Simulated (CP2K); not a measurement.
# GeN2H4 (SMILES [NH2][Ge][NH2]) at PBE/TZV2P-MOLOPT-PBE-GTH (core potential)

Aim: the energy change on altering one bond length of GeN2H4 at PBE/TZV2P-MOLOPT-PBE-GTH (core potential), from 2 runs. 

Program for the calculation: CP2K 2026.2.

## Step 1: The molecule

GeN2H4: 7 atoms, total charge 0, spin state singlet. SMILES: `[NH2][Ge][NH2]`. The coordinates come from a PBE0-D4/def2-TZVP relaxation. This is one conformer, not always the lowest.

Bond lengths: N1–Ge2 1.827 Å, Ge2–N3 1.827 Å, N1–H4 1.006 Å, N1–H5 1.008 Å, N3–H6 1.008 Å, N3–H7 1.006 Å. Angles: N1–Ge2–N3 97.3°, Ge2–N1–H4 120.9°, Ge2–N1–H5 126.9°, Ge2–N3–H6 126.9°, Ge2–N3–H7 120.9°, H4–N1–H5 112.3°, H6–N3–H7 112.3°.

## Step 2: A single-point energy at PBE/TZV2P-MOLOPT-PBE-GTH (core potential)

The input, molecule.xyz:

```xyz
7

N     -1.179700     0.092100    -0.683900
Ge    -0.069700    -1.237600    -0.102500
N      1.194700    -0.165000     0.665000
H     -2.029900    -0.124000    -1.176400
H     -1.047800     1.084700    -0.566600
H      1.191600     0.842500     0.702200
H      2.002000    -0.560700     1.116500
```

The input, job.inp:

```
&GLOBAL
 PROJECT_NAME job
 RUN_TYPE ENERGY
 PRINT_LEVEL MEDIUM
&END GLOBAL
&FORCE_EVAL
 METHOD QUICKSTEP
 &DFT
  BASIS_SET_FILE_NAME BASIS_MOLOPT_UZH
  POTENTIAL_FILE_NAME POTENTIAL_UZH
  &QS
   METHOD GPW
   EPS_DEFAULT 1.0E-10
  &END QS
  &MGRID
   CUTOFF 400
   REL_CUTOFF 50
   NGRIDS 4
  &END MGRID
  &POISSON
   PERIODIC NONE
   POISSON_SOLVER MULTIPOLE
  &END POISSON
  &SCF
   SCF_GUESS ATOMIC
   EPS_SCF 1.0E-06
   MAX_SCF 100
   ADDED_MOS 5
   &DIAGONALIZATION
    ALGORITHM STANDARD
   &END DIAGONALIZATION
   &MIXING
    METHOD BROYDEN_MIXING
    ALPHA 0.3
    NBUFFER 8
   &END MIXING
  &END SCF
  &XC
   &XC_FUNCTIONAL PBE
   &END XC_FUNCTIONAL
  &END XC
  &PRINT
   &MOMENTS
    PERIODIC F
    REFERENCE COM
    MAX_MOMENT 1
   &END MOMENTS
   &MO ON
    ENERGIES T
    OCCUPATION_NUMBERS T
    NDIGITS 6
    &EACH
     QS_SCF 0
    &END EACH
    ADD_LAST NUMERIC
   &END MO
   &HIRSHFELD OFF
   &END HIRSHFELD
  &END PRINT
 &END DFT
 &SUBSYS
  &CELL
   ABC 11 9.3 9.3
   PERIODIC NONE
  &END CELL
  &TOPOLOGY
   COORD_FILE_NAME molecule.xyz
   COORD_FILE_FORMAT XYZ
   &CENTER_COORDINATES
   &END CENTER_COORDINATES
  &END TOPOLOGY
  &KIND N
   BASIS_SET TZV2P-MOLOPT-PBE-GTH-q5
   POTENTIAL GTH-PBE-q5
  &END KIND
  &KIND Ge
   BASIS_SET TZV2P-MOLOPT-PBE-GTH-q4
   POTENTIAL GTH-PBE-q4
  &END KIND
  &KIND H
   BASIS_SET TZV2P-MOLOPT-PBE-GTH-q1
   POTENTIAL GTH-PBE-q1
  &END KIND
 &END SUBSYS
&END FORCE_EVAL
```

The run is started by

```
OMP_NUM_THREADS=1 cp2k.psmp -i job.inp > job.out 2>&1
```

The log of the run:

```text
CP2K| version string:                                       CP2K version 2026.2
[...]
 GLOBAL| Method name                                                        CP2K
[...]
 GLOBAL| Run type                                                         ENERGY
[...]
 DFT| Spin restricted Kohn-Sham (RKS) calculation                            RKS
 DFT| Multiplicity                                                             1
[...]
 DFT| Charge                                                                   0
[...]
 FUNCTIONAL| PBE:
 QS| Method:                                                                 GPW
[...]
 QS| Density cutoff [a.u.]:                                                200.0
[...]
 QS| Relative density cutoff [a.u.]:                                        25.0
[...]
                             - Atoms:                                          7
[...]
                             - Spherical basis functions:                    143
[...]
 Number of electrons:                                                         18
[...]
     1 NoMix/Diag. 0.30E+00    1.0     0.84915934       -25.8309961388 -2.58E+01
[...]
    21 Broy./Diag. 0.30E+00    1.3     0.00000049       -26.1942482623 -7.15E-07
  *** SCF run converged in    21 steps ***
[...]
  Overlap energy of the core charge distribution:               0.00000063719384
  Self energy of the core charge distribution:                -63.67174448687909
  Core Hamiltonian energy:                                     18.66654265837355
  Hartree energy:                                              26.46892534153409
  Exchange-correlation energy:                                 -7.65797241256018
  Total energy:                                               -26.19424826233779
[...]
                     Mulliken Population Analysis
 #  Atom  Element  Kind  Atomic population                           Net charge
       1     N        1          5.331025                             -0.331025
       2     Ge       2          3.444014                              0.555986
       3     N        1          5.331210                             -0.331210
       4     H        3          0.979822                              0.020178
       5     H        3          0.966720                              0.033280
       6     H        3          0.966960                              0.033040
       7     H        3          0.980249                              0.019751
 # Total charge                             18.000000                 -0.000000
[...]
  Dipole moment [Debye]
    X=  0.7978482E-01 Y=  0.1413681E+01 Z=  0.1107899E+00  Total=      1.4202585
 ENERGY| Total FORCE_EVAL ( QS ) energy [hartree]            -26.194248262337787
[...]
```

Wall time 27 s (1 thread of Arm Neoverse V2, shared host); peak memory 1.4 GiB.

## Step 3: The distorted shape at the same level

The input, mol.inp:

```
&global
 project_name mol
 run_type ENERGY
 print_level MEDIUM
&end global

&force_eval
 method Quickstep
 &dft
  basis_set_file_name BASIS_MOLOPT_UZH
  potential_file_name POTENTIAL_UZH
  &qs
   method GPW
   eps_default 1.0E-10
  &end qs
  &mgrid
   cutoff 400
   rel_cutoff 50
   ngrids 4
  &end mgrid
  &poisson
   periodic NONE
   poisson_solver MULTIPOLE
  &end poisson
  &scf
   scf_guess ATOMIC
   eps_scf 1.0E-06
   max_scf 80
   added_mos 3
   &diagonalization
    algorithm STANDARD
   &end diagonalization
   &mixing
    method BROYDEN_MIXING
    alpha 0.3
    nbuffer 8
   &end mixing
  &end scf
  &xc
   &xc_functional PBE
   &end xc_functional
  &end xc
  &print
   &moments
    periodic F
    reference COM
    max_moment 1
   &end moments
   &mo ON
    energies T
    occupation_numbers T
    ndigits 6
    &each
     qs_scf 0
    &end each
    add_last NUMERIC
   &end mo
   &hirshfeld OFF
   &end hirshfeld
  &end print
 &end dft
 &subsys
  &cell
   abc 11 9.6 9.3
   periodic NONE
  &end cell
  &coord
   N      4.334250     4.837768     3.996050
   Ge     5.444250     3.508068     4.577450
   N      6.708650     4.580668     5.344950
   H      3.484050     4.621668     3.503550
   H      4.466150     5.830368     4.113350
   H      6.704000     6.091931     5.400750
   H      7.515950     4.184968     5.796450
  &end coord
  &kind N
   basis_set TZV2P-MOLOPT-PBE-GTH-q5
   potential GTH-PBE-q5
  &end kind
  &kind Ge
   basis_set TZV2P-MOLOPT-PBE-GTH-q4
   potential GTH-PBE-q4
  &end kind
  &kind H
   basis_set TZV2P-MOLOPT-PBE-GTH-q1
   potential GTH-PBE-q1
  &end kind
 &end subsys
&end force_eval
```

The run is started by

```
OMP_NUM_THREADS=1 cp2k.psmp -i mol.inp -o mol.out
```

The log of the run:

```text
CP2K| version string:                                       CP2K version 2026.2
[...]
 GLOBAL| Method name                                                        CP2K
[...]
 GLOBAL| Run type                                                         ENERGY
[...]
 DFT| Spin restricted Kohn-Sham (RKS) calculation                            RKS
 DFT| Multiplicity                                                             1
[...]
 DFT| Charge                                                                   0
[...]
 FUNCTIONAL| PBE:
 QS| Method:                                                                 GPW
[...]
 QS| Density cutoff [a.u.]:                                                200.0
[...]
 QS| Relative density cutoff [a.u.]:                                        25.0
[...]
                             - Atoms:                                          7
[...]
                             - Spherical basis functions:                    143
[...]
 Number of electrons:                                                         18
[...]
     1 NoMix/Diag. 0.30E+00    1.0     0.83778867       -25.7428957283 -2.57E+01
[...]
    21 Broy./Diag. 0.30E+00    1.3     0.00000073       -26.1181421967 -2.39E-06
  *** SCF run converged in    21 steps ***
[...]
  Overlap energy of the core charge distribution:               0.00000052665822
  Self energy of the core charge distribution:                -63.67174448687909
  Core Hamiltonian energy:                                     18.28666857517753
  Hartree energy:                                              26.78099914704842
  Exchange-correlation energy:                                 -7.51406595871370
  Total energy:                                               -26.11814219670861
[...]
                     Mulliken Population Analysis
 #  Atom  Element  Kind  Atomic population                           Net charge
       1     N        1          5.317473                             -0.317473
       2     Ge       2          3.445990                              0.554010
       3     N        1          5.464376                             -0.464376
       4     H        3          0.983003                              0.016997
       5     H        3          0.964090                              0.035910
       6     H        3          0.834914                              0.165086
       7     H        3          0.990154                              0.009846
 # Total charge                             18.000000                 -0.000000
[...]
  Dipole moment [Debye]
    X= -0.2252020E+00 Y=  0.1052583E+01 Z= -0.8145021E-01  Total=      1.0794820
 ENERGY| Total FORCE_EVAL ( QS ) energy [hartree]            -26.118142196708614
[...]
```

It took 27 s on 1 thread of Arm Neoverse V2, shared host; peak memory 1.4 GiB.

## Step 4: What came out

At PBE/TZV2P-MOLOPT-PBE-GTH (core potential):

```
                                                         quantity         value
                                        first shape: total energy  -26.19425 Eh
                                       first shape: dipole moment        1.42 D
                                         first shape: HOMO energy      -5.56 eV
                                         first shape: LUMO energy      -1.40 eV
                                       first shape: HOMO–LUMO gap       4.16 eV
                                    distorted shape: total energy  -26.11814 Eh
                                   distorted shape: dipole moment        1.08 D
                                     distorted shape: HOMO energy      -5.48 eV
                                     distorted shape: LUMO energy      -2.11 eV
                                   distorted shape: HOMO–LUMO gap       3.36 eV
energy change with the N3–H6 bond stretched from 1.008 to 1.512 Å      2.071 eV
```

What this shows: One bond (distorted shape) is far stretched, which a spin-restricted single reference describes badly; a broken-symmetry solution may lie lower. With the N3–H6 bond stretched from 1.008 to 1.512 Å the energy rises by 2.07 eV (48 kcal/mol). The first shape isn't relaxed at this level, so the change isn't measured from a minimum. A restricted reference can't describe the breaking bond well at this length.
